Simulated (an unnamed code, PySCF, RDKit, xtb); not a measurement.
**GaN2H4Br: ranking a sample of isomers**

Which of a sample of isomers of GaN2H4Br is the most stable in the gas at 298.15 K, and what are its properties? The sample is small against all isomers, and the most stable one of this formula need not be in it. One structure proposed beforehand is put among the starts (marked given), to see whether the search confirms or beats it.

Plan: many cheap relaxations first (GFN2-xTB), then density-functional screening, relaxation at PBE0-D4/def2-SVP, vibrations (at GFN2-xTB) and a final energy. The numbers are computed, not measured.

### Step 1. Candidates

Isomers were drawn by moving bonds and hydrogen atoms under normal valences; this is a sample, not all of them. O–O, O–halogen and N–halogen bonds and N–N–N chains are not drawn. That gives 2 candidates.

```csv
label,SMILES,spin
c423,N[NH][GaH][Br],singlet
c718,[NH2][Ga]([NH2])[Br],singlet
```

Candidates are built by distance geometry, with a force field where one applies, in up to four conformers (letters a to d).

### Step 2. First filter: tight binding

All 6 starts are relaxed the same way. One of them, c718a (given structure), in full:

The input, start.xyz:

```xyz
8
c718a
Br    -1.584720    -1.624090     1.520670
Ga    -0.271790    -0.278200     0.257950
N     -1.079770     0.666200    -1.077710
N      1.505530    -0.232420     0.660950
H     -0.614730     1.441530    -1.531710
H     -2.078460     0.839860    -1.055180
H      2.187870     0.163980     0.027990
H      1.936070    -0.976860     1.197040
```

The run is started by

```bash
$ xtb start.xyz --gfn 2 --opt
```

Standard output, cut to the lines that bear on the results:

```text
* xtb version 6.7.1
[...]
          :  # basis functions                  32          :
[...]
          :  # electrons                        24          :
[...]
          :  Hamiltonian                  GFN2-xTB          :
[...]
          :  net charge                          0          :
          :  unpaired electrons                  0          :
[...]
   *** convergence criteria satisfied after 14 iterations ***
[...]
   *** GEOMETRY OPTIMIZATION CONVERGED AFTER 1 ITERATIONS ***
[...]
   *** convergence criteria satisfied after 3 iterations ***
[...]
         ::                     SUMMARY                     ::
         :::::::::::::::::::::::::::::::::::::::::::::::::::::
         :: total energy             -13.234246419882 Eh    ::
         :: gradient norm              0.000784116527 Eh/a0 ::
         :: HOMO-LUMO gap              3.883650985279 eV    ::
         ::.................................................::
         :: SCC energy               -13.328048890288 Eh    ::
         :: -> isotropic ES            0.040249838514 Eh    ::
         :: -> anisotropic ES         -0.002394237173 Eh    ::
         :: -> anisotropic XC         -0.011873942977 Eh    ::
         :: -> dispersion             -0.004413130466 Eh    ::
         :: repulsion energy           0.093802470406 Eh    ::
         :: add. restraining           0.000000000000 Eh    ::
         :: total charge               0.000000000000 e     ::
         :::::::::::::::::::::::::::::::::::::::::::::::::::::
[...]
        12        2.0000           -0.4124680             -11.2238 (HOMO)
        13                         -0.2697464              -7.3402 (LUMO)
[...]
     #   Z          covCN         q      C6AA      α(0)
     1  35          0.818    -0.082   186.968    22.046
     2  31          2.436     0.035   217.877    33.102
     3   7          2.528    -0.346    28.958     7.992
     4   7          2.528    -0.347    28.964     7.993
     5   1          0.861     0.180     1.212     1.725
     6   1          0.861     0.190     1.160     1.687
     7   1          0.861     0.180     1.214     1.726
     8   1          0.861     0.190     1.160     1.687
[...]
     #   Z sym  total        # sym  WBO       # sym  WBO       # sym  WBO
 ---------------------------------------------------------------------------
     1  35      1.464 --     2      1.221     3      0.116     4      0.115
     2  31      3.784 --     1      1.221     4      1.193     3      1.192
     3   7      3.256 --     2      1.192     5      0.918     6      0.911
                             1      0.116     4      0.114
     4   7      3.257 --     2      1.193     7      0.918     8      0.911
                             1      0.115     3      0.114
     5   1      0.968 --     3      0.918
     6   1      0.964 --     3      0.911
     7   1      0.968 --     4      0.918
     8   1      0.964 --     4      0.911
 ---------------------------------------------------------------------------
[...]
molecular dipole:
                 x           y           z       tot (Debye)
 q only:        0.432       0.447      -0.407
   full:        1.281       1.319      -1.219       5.607
molecular quadrupole (traceless):
[...]
          | TOTAL ENERGY              -13.234246419882 Eh   |
          | GRADIENT NORM               0.000784116527 Eh/α |
          | HOMO-LUMO GAP               3.883650985279 eV   |
           -------------------------------------------------
[...]
```

### Step 3. The minima found

6 of the 6 relaxations converged; 3 ended on a minimum already found. 3 distinct structures remain:

```csv
label,start,SMILES after,spin,energy (kcal/mol)
c718a,given,[NH2][Ga]([NH2])[Br],singlet,0.0
c423b,drawn,N[NH][GaH][Br],singlet,34.6
c423c,drawn,N[NH][GaH][Br],singlet,34.8
```

### Step 4. Single points on the low minima

A choice of the minima (the low ones first, few conformers of a pattern, up to a cap) and the lowest that fell apart get a single point at r2SCAN-D4/def2-SVP on the tight-binding geometry, and one at HF/STO-3G for comparison. The lowest singlets are also tried as triplets at the same geometry (label ending in t). The first, c718a:

The input, input.yaml:

```yaml
basis:
  gaussian:
    orbitals: def2-SVP
crystal:
  periodic: [false, false, false]
  atoms:
    - {symbol: Br, position_ang: [-1.584720, -1.624090, 1.520670]}
    - {symbol: Ga, position_ang: [-0.271790, -0.278200, 0.257950]}
    - {symbol: "N", position_ang: [-1.079770, 0.666200, -1.077710]}
    - {symbol: N, position_ang: [1.505530, -0.232420, 0.660950]}
    - {symbol: H, position_ang: [-0.614730, 1.441530, -1.531710]}
    - {symbol: H, position_ang: [-2.078460, 0.839860, -1.055180]}
    - {symbol: H, position_ang: [2.187870, 0.163980, 0.027990]}
    - {symbol: H, position_ang: [1.936070, -0.976860, 1.197040]}
hamiltonian:
  xc: r2scan
  dispersion: d4
scf:
  lower_state_search: off
output: {orbitals: {seedname: orbitals}}
```

The run is started by

```bash
$ dft run input.yaml --threads 2 --pin off --max-ram 5220MiB --events-out events.jsonl --progress --plain --runs-dir runs
```

Standard output, cut to the lines that bear on the results:

```text
Warning: RAYON_NUM_THREADS=2 ignored (pool sized by the plan → 2); use --threads N
Functional definition: r2SCAN
  name "r2SCAN"
[...]
1276 factors; their error is unknown
[...]
mean field -125452.72136912 eV, -4610.3024754065 hartree, gradient 2.9e-6 eV, S^2 0.000000; 0 other end points of the search recorded, 0 dependent functions left out
reference -125452.72137942 eV, -4610.3024757851 hartree; 42, 42 occupied and 70, 70 virtual orbitals, 1276 factors
Total energy: -125452.76282580 eV, -4610.3039989112 hartree
Checks for a lower state left out: stability, starts, cluster_reference, orbital_swaps, neighbouring_geometries, increment
```

It took 2.7 s on 2 threads of Arm Neoverse V1, shared host; peak memory 0.15 GiB.

Relative energies in kcal/mol, each column from its lowest structure that stays in one piece:

```csv
label,SMILES,spin,GFN2-xTB,HF/STO-3G,r2SCAN-D4/def2-SVP
c718a,[NH2][Ga]([NH2])[Br],singlet,0.0,0.0,0.0
c423b,N[NH][GaH][Br],singlet,34.6,43.4,45.7
c423c,N[NH][GaH][Br],singlet,34.8,61.3,57.7
c718at,[NH2][Ga]([NH2])[Br],triplet,–,–,114.7
c423bt,N[NH][GaH][Br],triplet,–,–,144.1
```

### Step 5. Third filter: density-functional geometries

3 candidates are relaxed at PBE0-D4/def2-SVP (chosen among the lowest in one piece). The first, c718a:

The input, input.yaml:

```yaml
basis:
  gaussian: {orbitals: def2-SVP}
crystal:
  periodic: [false, false, false]
  atoms:
    - {symbol: Br, position_ang: [-1.584720, -1.624090, 1.520670]}
    - {symbol: Ga, position_ang: [-0.271790, -0.278200, 0.257950]}
    - {symbol: N, position_ang: [-1.079770, 0.666200, -1.077710]}
    - {symbol: "N", position_ang: [1.505530, -0.232420, 0.660950]}
    - {symbol: H, position_ang: [-0.614730, 1.441530, -1.531710]}
    - {symbol: H, position_ang: [-2.078460, 0.839860, -1.055180]}
    - {symbol: H, position_ang: [2.187870, 0.163980, 0.027990]}
    - {symbol: H, position_ang: [1.936070, -0.976860, 1.197040]}
hamiltonian: {xc: pbe0, dispersion: d4}
scf: {lower_state_search: "off"}
relax: {f_tol: 0.006}
```

The run is started by

```bash
$ dft run input.yaml --threads 2 --pin off --max-ram 5220MiB --events-out events.jsonl --progress --plain --runs-dir runs
```

Standard output, cut to the lines that bear on the results:

```text
Warning: RAYON_NUM_THREADS=2 ignored (pool sized by the plan → 2); use --threads N
[...]
Functional definition: PBE0
  name "PBE0"
[...]
1199 factors; integrals over basis functions are off by at most 3.3e-4 eV
[...]
mean field -125436.36134689 eV, -4609.7012556786 hartree, gradient 8.4e-6 eV, S^2 0.000000; 0 other end points of the search recorded, 0 dependent functions left out
[...]
reference -125436.36137479 eV, -4609.7012567039 hartree; 42, 42 occupied and 70, 70 virtual orbitals, 1199 factors
relax step   1: F+E_penalty+E_count = -125436.51290578 eV  Δ(F+E_penalty+E_count) = +0.000e0 eV  max|allowed force component| = 3.816e-1 eV/Å  Δτ_max = 0.0000 Å  (15 SCF iters, accepted)
[...]
relax step   6: F+E_penalty+E_count = -125436.53577352 eV  Δ(F+E_penalty+E_count) = -1.343e-4 eV  max|allowed force component| = 1.970e-2 eV/Å  Δτ_max = 0.0148 Å  (19 SCF iters, accepted)
[...]
Total energy: -125436.53581726 eV, -4609.7076673466 hartree
Atom 0 at    -1.595651    -1.632080     1.529275 Å, force    -0.000203    -0.000156     0.000179 eV/Å
Atom 1 at    -0.263689    -0.269734     0.252664 Å, force     0.000803     0.000931    -0.000863 eV/Å
Atom 2 at    -1.065952     0.712077    -1.029410 Å, force     0.004140    -0.001636     0.001772 eV/Å
Atom 3 at     1.503724    -0.264491     0.609635 Å, force    -0.003737     0.002408    -0.002300 eV/Å
Atom 4 at    -0.610274     1.475494    -1.512668 Å, force    -0.000178     0.000091    -0.000178 eV/Å
Atom 5 at    -2.074335     0.773572    -1.086916 Å, force    -0.002876     0.000523    -0.000346 eV/Å
Atom 6 at     2.194697     0.145063    -0.005823 Å, force     0.000437     0.000045     0.000047 eV/Å
Atom 7 at     1.911480    -0.939902     1.243243 Å, force     0.001614    -0.002206     0.001689 eV/Å
Dipole moment:     0.342197     0.350144    -0.327737 e Å
Checks for a lower state left out: stability, starts, cluster_reference, orbital_swaps, neighbouring_geometries, increment
```

Wall time 22 s (2 threads of Arm Neoverse V1, shared host); peak memory 0.25 GiB.

Energy change by step (eV): 0.0000, -0.0179, -0.0129, -0.0220, -0.0227, -0.0229, -0.0229.

After the run. Bond lengths: Br1–Ga2 2.293 Å, Ga2–N3 1.803 Å, Ga2–N4 1.803 Å, N3–H5 1.012 Å, N3–H6 1.012 Å, N4–H7 1.012 Å, N4–H8 1.012 Å. Angles: Br1–Ga2–N3 117.4°, Br1–Ga2–N4 117.4°, N3–Ga2–N4 125.1°, Ga2–N3–H5 123.4°, Ga2–N3–H6 121.1°, Ga2–N4–H7 123.4°, Ga2–N4–H8 121.1°, H5–N3–H6 112.1°, H7–N4–H8 112.1°.

### Step 6. Ranking at PBE0-D4/def2-SVP

```csv
label,spin,r2SCAN-D4/def2-SVP (kcal/mol),"PBE0-D4/def2-SVP, relaxed (kcal/mol)",time
c718a,singlet,0.0,0.0,22 s
c423c,singlet,57.7,43.6,35 s
c423b,singlet,45.7,43.7,25 s
```

c718a: Bond lengths: Br1–Ga2 2.293 Å, Ga2–N3 1.803 Å, Ga2–N4 1.803 Å, N3–H5 1.012 Å, N3–H6 1.012 Å, N4–H7 1.012 Å, N4–H8 1.012 Å. Angles: Br1–Ga2–N3 117.4°, Br1–Ga2–N4 117.4°, N3–Ga2–N4 125.1°, Ga2–N3–H5 123.4°, Ga2–N3–H6 121.1°, Ga2–N4–H7 123.4°, Ga2–N4–H8 121.1°, H5–N3–H6 112.1°, H7–N4–H8 112.1°.

c423c: Bond lengths: Br1–Ga2 2.303 Å, Ga2–N4 1.809 Å, N3–N4 1.396 Å, N3–H5 1.020 Å, N3–H6 1.020 Å, N4–H7 1.019 Å, Ga2–H8 1.546 Å. Angles: Br1–Ga2–N4 112.4°, Ga2–N4–N3 119.7°, Br1–Ga2–H8 121.3°, N4–Ga2–H8 126.3°, Ga2–N4–H7 123.0°, N3–N4–H7 117.3°, N4–N3–H5 111.2°, N4–N3–H6 111.2°, H5–N3–H6 107.7°.

c423b: Bond lengths: Br1–Ga2 2.300 Å, Ga2–N4 1.812 Å, N3–N4 1.402 Å, N3–H5 1.019 Å, N3–H6 1.019 Å, N4–H7 1.015 Å, Ga2–H8 1.550 Å. Angles: Br1–Ga2–N4 111.3°, Ga2–N4–N3 127.6°, Br1–Ga2–H8 121.8°, N4–Ga2–H8 126.9°, Ga2–N4–H7 121.3°, N3–N4–H7 111.1°, N4–N3–H5 110.2°, N4–N3–H6 110.1°, H5–N3–H6 106.5°.

### Step 7. Vibrations and thermal terms

The lowest few in one piece go on as finalists. In this search the thermal terms come from GFN2-xTB at its own nearest minimum. The first, c718a:

The input, start.xyz:

```xyz
8
c718a
Br    -1.595651    -1.632080     1.529275
Ga    -0.263689    -0.269734     0.252664
N     -1.065952     0.712077    -1.029410
N      1.503724    -0.264491     0.609635
H     -0.610274     1.475494    -1.512668
H     -2.074335     0.773572    -1.086916
H      2.194697     0.145063    -0.005823
H      1.911480    -0.939902     1.243243
```

The run is started by

```bash
$ xtb start.xyz --gfn 2 --ohess tight
```

Standard output, cut to the lines that bear on the results:

```text
* xtb version 6.7.1
[...]
          :  # basis functions                  32          :
[...]
          :  # electrons                        24          :
[...]
          :  Hamiltonian                  GFN2-xTB          :
[...]
          :  net charge                          0          :
          :  unpaired electrons                  0          :
[...]
   *** convergence criteria satisfied after 14 iterations ***
[...]
   *** GEOMETRY OPTIMIZATION CONVERGED AFTER 9 ITERATIONS ***
[...]
   *** convergence criteria satisfied after 3 iterations ***
[...]
         ::                     SUMMARY                     ::
         :::::::::::::::::::::::::::::::::::::::::::::::::::::
         :: total energy             -13.234248057431 Eh    ::
         :: gradient norm              0.000200735837 Eh/a0 ::
         :: HOMO-LUMO gap              3.883783995831 eV    ::
         ::.................................................::
         :: SCC energy               -13.327770033032 Eh    ::
         :: -> isotropic ES            0.040221896198 Eh    ::
         :: -> anisotropic ES         -0.002385689166 Eh    ::
         :: -> anisotropic XC         -0.011831658781 Eh    ::
         :: -> dispersion             -0.004412774353 Eh    ::
         :: repulsion energy           0.093521975602 Eh    ::
         :: add. restraining           0.000000000000 Eh    ::
         :: total charge              -0.000000000000 e     ::
         :::::::::::::::::::::::::::::::::::::::::::::::::::::
[...]
        12        2.0000           -0.4125228             -11.2253 (HOMO)
        13                         -0.2697964              -7.3415 (LUMO)
[...]
     #   Z          covCN         q      C6AA      α(0)
     1  35          0.818    -0.082   186.977    22.046
     2  31          2.436     0.035   217.875    33.102
     3   7          2.528    -0.347    28.960     7.992
     4   7          2.528    -0.347    28.960     7.992
     5   1          0.861     0.180     1.213     1.725
     6   1          0.861     0.190     1.160     1.687
     7   1          0.861     0.180     1.213     1.725
     8   1          0.861     0.190     1.160     1.687
[...]
          | TOTAL ENERGY              -13.234248057435 Eh   |
          | TOTAL ENTHALPY            -13.178558864409 Eh   |
          | TOTAL FREE ENERGY         -13.219917677761 Eh   |
          | GRADIENT NORM               0.000200701639 Eh/α |
[...]
```

### Step 8. Zero-point energy and free-energy terms

As xtb prints them, at 298.15 K, with its own treatment of low modes:

```csv
label,SMILES,spin,lowest mode (cm⁻¹),zero-point (kcal/mol),G − E (kcal/mol)
c718a,[NH2][Ga]([NH2])[Br],singlet,102,29.4,9.0
c423c,N[NH][GaH][Br],singlet,65,29.0,8.4
c423b,N[NH][GaH][Br],singlet,58,28.5,7.4
```

### Step 9. Last filter: a higher level

Single points at CCSD(T)/def2-SVP + MP2/def2-TZVPP - MP2/def2-SVP on the refined geometries decide the order.

c718a, CCSD(T)/def2-SVP:

The input, input.yaml:

```yaml
basis:
  gaussian:
    orbitals: def2-SVP
crystal:
  periodic: [false, false, false]
  atoms:
    - {symbol: Br, position_ang: [-1.595651, -1.632080, 1.529275]}
    - {symbol: Ga, position_ang: [-0.263689, -0.269734, 0.252664]}
    - {symbol: "N", position_ang: [-1.065952, 0.712077, -1.029410]}
    - {symbol: N, position_ang: [1.503724, -0.264491, 0.609635]}
    - {symbol: H, position_ang: [-0.610274, 1.475494, -1.512668]}
    - {symbol: H, position_ang: [-2.074335, 0.773572, -1.086916]}
    - {symbol: H, position_ang: [2.194697, 0.145063, -0.005823]}
    - {symbol: H, position_ang: [1.911480, -0.939902, 1.243243]}
correlation:
  method: ccsd_t
  frozen_orbitals: {Ga: 9, Br: 9, "N": 1, H: 0}
```

The run is started by

```bash
$ dft run input.yaml --threads 2 --pin off --max-ram 5220MiB --events-out events.jsonl --progress --plain --runs-dir runs
```

Standard output, cut to the lines that bear on the results:

```text
Warning: RAYON_NUM_THREADS=2 ignored (pool sized by the plan → 2); use --threads N
Functional definition: HF
  name "HF"
[...]
1118 factors; integrals over basis functions are off by at most 9.4e-4 eV
[...]
mean field -125345.27666737 eV, -4606.3539554460 hartree, gradient 1.2e-6 eV, S^2 0.000000; 0 other end points of the search recorded, 0 dependent functions left out
20 core orbitals not correlated: weight in the atoms' cores, before any rotation towards them, 1.000 or more for the frozen orbitals, at most 0.000 for the correlated occupied ones
reference -125345.27666737 eV, -4606.3539554460 hartree; 22, 22 occupied and 70, 70 virtual orbitals, 1118 factors
second order -21.35537778 eV of doubles, -0.00000000 eV of singles
cycle   1  -21.01567898 eV  change    3.4e-1 eV  update   1.0e-1
[...]
cycle   8  -21.63850203 eV  change   -1.4e-6 eV  update   4.5e-5
perturbative correction -0.58419377 eV, -0.0214687250 hartree
Total energy: -125367.49936317 eV, -4607.1706244535 hartree
```

It took 19 s on 2 threads of Arm Neoverse V1, shared host; peak memory 0.53 GiB.

### Step 10. c718a at MP2/def2-TZVPP

Changes to input.yaml since step 9:

```diff
@@ -1,4 +1 @@
-basis:
-  gaussian:
-    orbitals: def2-SVP
 crystal:
@@ -14,4 +11,7 @@
     - {symbol: H, position_ang: [1.911480, -0.939902, 1.243243]}
+basis:
+  gaussian:
+    orbitals: def2-TZVPP
 correlation:
-  method: ccsd_t
+  method: mp2
   frozen_orbitals: {Ga: 9, Br: 9, "N": 1, H: 0}
```

The run is started by

```bash
$ dft run input.yaml --threads 2 --pin off --max-ram 5220MiB --events-out events.jsonl --progress --plain --runs-dir runs
```

Standard output:

```text
Warning: RAYON_NUM_THREADS=2 ignored (pool sized by the plan → 2); use --threads N
[... 2 set-up lines as earlier in the session ...]
  exchange = exact_x
  correlation = 0
1339 factors; integrals over basis functions are off by at most 1.1e-3 eV
mean field evaluation 1: about -125359.8709 eV, gradient 4.8e1 eV
mean field evaluation 2: about -125359.9686 eV, gradient 4.8e1 eV
mean field evaluation 4: about -125364.3776 eV, gradient 3.4e0 eV
mean field evaluation 8: about -125364.4208 eV, gradient 2.8e-1 eV
mean field evaluation 16: about -125364.4212 eV, gradient 1.8e-6 eV
mean field -125364.42122387 eV, -4607.0575049203 hartree, gradient 1.8e-6 eV, S^2 0.000000; 0 other end points of the search recorded, 0 dependent functions left out
20 core orbitals not correlated: weight in the atoms' cores, before any rotation towards them, 1.000 or more for the frozen orbitals, at most 0.000 for the correlated occupied ones
reference -125364.42122387 eV, -4607.0575049203 hartree; 22, 22 occupied and 172, 172 virtual orbitals, 1339 factors
second order -25.28989947 eV of doubles, -0.00000000 eV of singles
Total energy: -125389.71112333 eV, -4607.9868915836 hartree
```

Run time: 7.2 s. Hardware: 2 threads of Arm Neoverse V1, shared host; peak memory 0.52 GiB.

### Step 11. c423c at CCSD(T)/def2-SVP

The input, input.yaml:

```yaml
crystal:
  periodic: [false, false, false]
  atoms:
    - symbol: Br
      position_ang: [-0.495604, 0.306443, -1.707808]
    - symbol: Ga
      position_ang: [1.492901, 0.688233, -0.609805]
    - symbol: "N"
      position_ang: [2.440949, 0.748106, 2.001169]
    - symbol: "N"
      position_ang: [1.326546, 0.545700, 1.185645]
    - symbol: H
      position_ang: [2.648206, -0.083232, 2.554421]
    - symbol: H
      position_ang: [2.287932, 1.521103, 2.648636]
    - symbol: H
      position_ang: [0.445424, 0.320945, 1.645159]
    - symbol: H
      position_ang: [2.788012, 1.024210, -1.384894]
basis:
  gaussian:
    orbitals: def2-SVP
correlation:
  method: ccsd_t
  frozen_orbitals: {Ga: 9, Br: 9, "N": 1, H: 0}
```

The run is started by

```bash
$ dft run input.yaml --threads 2 --pin off --max-ram 5220MiB --events-out events.jsonl --progress --plain --runs-dir runs
```

Standard output, cut to the lines that bear on the results:

```text
Warning: RAYON_NUM_THREADS=2 ignored (pool sized by the plan → 2); use --threads N
[... 2 set-up lines as earlier in the session ...]
[...]
1119 factors; integrals over basis functions are off by at most 1.1e-3 eV
[...]
mean field -125343.23787269 eV, -4606.2790311234 hartree, gradient 9.4e-7 eV, S^2 0.000000; 0 other end points of the search recorded, 0 dependent functions left out
20 core orbitals not correlated: weight in the atoms' cores, before any rotation towards them, 1.000 or more for the frozen orbitals, at most 0.000 for the correlated occupied ones
reference -125343.23787269 eV, -4606.2790311234 hartree; 22, 22 occupied and 70, 70 virtual orbitals, 1119 factors
second order -21.26927250 eV of doubles, -0.00000000 eV of singles
cycle   1  -21.00637791 eV  change    2.6e-1 eV  update   1.1e-1
[...]
cycle   9  -21.67302260 eV  change   -5.1e-5 eV  update   3.0e-5
perturbative correction -0.59920763 eV, -0.0220204742 hartree
Total energy: -125365.51010292 eV, -4607.0975204875 hartree
```

Wall time 20 s (2 threads of Arm Neoverse V1, shared host); peak memory 0.53 GiB.

(Continued in part 2 of 2.)
